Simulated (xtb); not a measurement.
# AlSiH4SF (SMILES [F][Al]([SiH3])[SH]): GFN2-xTB

We compute a structure relaxation of AlSiH4SF. 

The results are computed with xtb 6.7.1.

5 further runs of the same task are left out: 1 that didn't finish, 4 set aside as unsound or not needed.

## (1) The structure to begin with

The species is AlSiH4SF (8 atoms), meant as a singlet with charge 0. SMILES: `[F][Al]([SiH3])[SH]`. Geometry: a GFN2-xTB relaxation, a rough one for these elements and not checked as a minimum. This is one conformer, not always the lowest. The run starts from this shape.

Bond lengths: F1–Al2 1.663 Å, Al2–Si3 2.412 Å, Al2–S4 2.215 Å, Si3–H5 1.476 Å, Si3–H6 1.475 Å, Si3–H7 1.476 Å, S4–H8 1.331 Å. Angles: F1–Al2–Si3 121.7°, F1–Al2–S4 109.7°, Si3–Al2–S4 128.6°, Al2–Si3–H5 113.1°, Al2–Si3–H6 111.9°, Al2–Si3–H7 112.3°, Al2–S4–H8 89.2°, H5–Si3–H6 106.2°, H5–Si3–H7 106.0°, H6–Si3–H7 106.7°.

## (2) A geometry optimisation at GFN2-xTB

Input file coord:

```
$coord
      1.911646947671     -3.540666456144     -1.730044267095  f
     -0.056200454946     -1.580548033376     -0.258854684551  al
      0.847863420336      2.868358592786      0.139934219529  si
     -3.405078606702     -3.694263395553      1.095852179670  s
      0.330456407413      4.305684283176     -2.193442907376  h
     -0.676106212869      4.064158387188      2.143516343163  h
      3.520937715403      3.354660713697      0.766983142202  h
     -2.473519216306     -5.777384091773      0.036055974458  h
$end
```

Command:

```console
$ xtb coord --opt vtight --gfn2 | tee out.txt
```

Standard output:

```text
* xtb version 6.7.1
[...]
          :  # basis functions                  38          :
[...]
          :  # electrons                        24          :
[...]
          :  Hamiltonian                  GFN2-xTB          :
[...]
          :  net charge                          0          :
          :  unpaired electrons                  0          :
[...]
   *** convergence criteria satisfied after 13 iterations ***
[...]
   *** GEOMETRY OPTIMIZATION CONVERGED AFTER 10 ITERATIONS ***
[...]
   *** convergence criteria satisfied after 3 iterations ***
[...]
         ::                     SUMMARY                     ::
         :::::::::::::::::::::::::::::::::::::::::::::::::::::
         :: total energy             -12.932274292606 Eh    ::
         :: gradient norm              0.000109416657 Eh/a0 ::
         :: HOMO-LUMO gap              3.493495031188 eV    ::
         ::.................................................::
         :: SCC energy               -12.995892227456 Eh    ::
         :: -> isotropic ES            0.048283530785 Eh    ::
         :: -> anisotropic ES          0.001381720514 Eh    ::
         :: -> anisotropic XC          0.000884311469 Eh    ::
         :: -> dispersion             -0.004379794978 Eh    ::
         :: repulsion energy           0.063617934851 Eh    ::
         :: add. restraining           0.000000000000 Eh    ::
         :: total charge               0.000000000000 e     ::
         :::::::::::::::::::::::::::::::::::::::::::::::::::::
[...]
        12        2.0000           -0.3763630             -10.2414 (HOMO)
        13                         -0.2479794              -6.7479 (LUMO)
[...]
     #   Z          covCN         q      C6AA      α(0)
     1   9 f        0.672    -0.282    12.142     4.113
     2  13 al       2.413     0.338    99.726    20.778
     3  14 si       3.647     0.391   100.274    19.200
     4  16 s        1.761    -0.362   156.919    21.085
     5   1 h        0.915    -0.094     5.369     3.624
     6   1 h        0.915    -0.096     5.436     3.647
     7   1 h        0.915    -0.095     5.378     3.627
     8   1 h        0.923     0.201     1.093     1.635
[...]
     #   Z sym  total        # sym  WBO       # sym  WBO       # sym  WBO
 ---------------------------------------------------------------------------
     1   9 f    1.274 --     2 al   1.223
     2  13 al   3.603 --     1 f    1.223     4 s    1.177     3 si   0.897
     3  14 si   3.579 --     2 al   0.897     5 h    0.855     6 h    0.855
                             7 h    0.852
     4  16 s    2.189 --     2 al   1.177     8 h    0.883
     5   1 h    0.990 --     3 si   0.855
     6   1 h    0.991 --     3 si   0.855
     7   1 h    0.990 --     3 si   0.852
     8   1 h    0.957 --     4 s    0.883
 ---------------------------------------------------------------------------
[...]
molecular dipole:
                 x           y           z       tot (Debye)
 q only:        0.214       0.648       0.001
   full:        0.438       0.645      -0.121       2.006
molecular quadrupole (traceless):
[...]
          | TOTAL ENERGY              -12.932274292606 Eh   |
          | GRADIENT NORM               0.000109416657 Eh/α |
          | HOMO-LUMO GAP               3.493495031188 eV   |
           -------------------------------------------------
[...]
```

Standard error:

```text
normal termination of xtb
```

Wall time 0.16 s (1 thread of Intel Xeon at 2.70GHz, shared host).

Steps, from the record of the run:

```csv
step,energy from the first frame kept (eV)
0,0.0000
1,0.0001
2,0.0000
3,-0.0001
4,-0.0001
5,-0.0001
6,-0.0001
7,-0.0001
8,-0.0001
9,-0.0001
```

After the run. Bond lengths: F1–Al2 1.663 Å, Al2–Si3 2.411 Å, Al2–S4 2.214 Å, Si3–H5 1.475 Å, Si3–H6 1.475 Å, Si3–H7 1.475 Å, S4–H8 1.331 Å. Angles: F1–Al2–Si3 121.8°, F1–Al2–S4 109.7°, Si3–Al2–S4 128.5°, Al2–Si3–H5 113.2°, Al2–Si3–H6 111.9°, Al2–Si3–H7 112.4°, Al2–S4–H8 89.2°, H5–Si3–H6 106.2°, H5–Si3–H7 106.0°, H6–Si3–H7 106.7°.

## (3) What came out

Level: GFN2-xTB.

```
                      quantity          value
       total energy at the end   -12.93227 Eh
                 dipole moment         2.01 D
                   HOMO energy      -10.24 eV
                   LUMO energy       -6.75 eV
                 HOMO–LUMO gap        3.49 eV
             dispersion energy  -11.50 kJ/mol
mean polarisability (D4 model)     77.7 bohr³
```

In words: At the final geometry: Bond lengths: F1–Al2 1.663 Å, Al2–Si3 2.411 Å, Al2–S4 2.214 Å, Si3–H5 1.475 Å, Si3–H6 1.475 Å, Si3–H7 1.475 Å, S4–H8 1.331 Å. Angles: F1–Al2–Si3 121.8°, F1–Al2–S4 109.7°, Si3–Al2–S4 128.5°, Al2–Si3–H5 113.2°, Al2–Si3–H6 111.9°, Al2–Si3–H7 112.4°, Al2–S4–H8 89.2°, H5–Si3–H6 106.2°, H5–Si3–H7 106.0°, H6–Si3–H7 106.7°. The optimisation took 10 steps and changed the energy by -0.000 eV. Mulliken charges run from -0.36 on S4 to +0.39 on Si3.
